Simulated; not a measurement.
**Exchange and kinetic functionals tested on atomic densities: Rf⁴⁺, Cs⁺, Am²⁺, Cd, Np⁸³⁺, Eu**

An exercise on one series of results from a longer session: the logs are not shown, and one member is left open.

The numbers are computed with a radial shooting solver on a logarithmic mesh, Libxc functionals (non-relativistic Kohn-Sham, PBE, spin-polarised, spherical densities, point nucleus; open shells are filled with parallel spins first), except any that are marked as measured or tabulated.

## The atom as given

* species: Rf⁴⁺ ([Rn] 5f14), Cs⁺ ([Xe]), Am²⁺ ([Rn] 5f7), Cd ([Kr] 4d10 5s2), Np⁸³⁺ ([Ne]), Eu ([Xe] 4f7 6s2)

The first run:

The run's settings:

```text
Z 104
configuration [Rn] 5f14
relativity non-relativistic
functional pbe,pbe
spin polarised
nucleus point
```

Among the steps run: Rf⁴⁺, [Rn] 5f14.

One of the session's tables, all rows but one given; the rest of the session is left out.

From the orbitals of this run (lengths in bohr):

| level | <r> | outermost maximum (interpolated) | 90 % within | nodes |
| --- | --- | --- | --- | --- |
| 4d | 0.3015 | 0.281 | 0.442 | 1 |
| 4f | 0.2813 | 0.233 | 0.428 | 0 |
| 5s | ? | ? | ? | ? |
| 5p | 0.6425 | 0.609 | 0.910 | 3 |
| 5d | 0.6930 | 0.637 | 1.00 | 2 |
| 6s | 1.382 | 1.27 | 1.96 | 5 |
| 5f | 0.8764 | 0.716 | 1.35 | 1 |
| 6p | 1.523 | 1.37 | 2.18 | 4 |

**Question.** Estimate the row for 5s.

**Answer.** <r>: 0.6231; outermost maximum (interpolated): 0.597; 90 % within: 0.875; nodes: 4. In the column «<r>» it lies between 4d (0.3015) and 5p (0.6425).

Run times: 6 timed runs behind this took 0.06 to 0.27 s of wall time each (median 0.17 s), on one thread (processor not recorded).
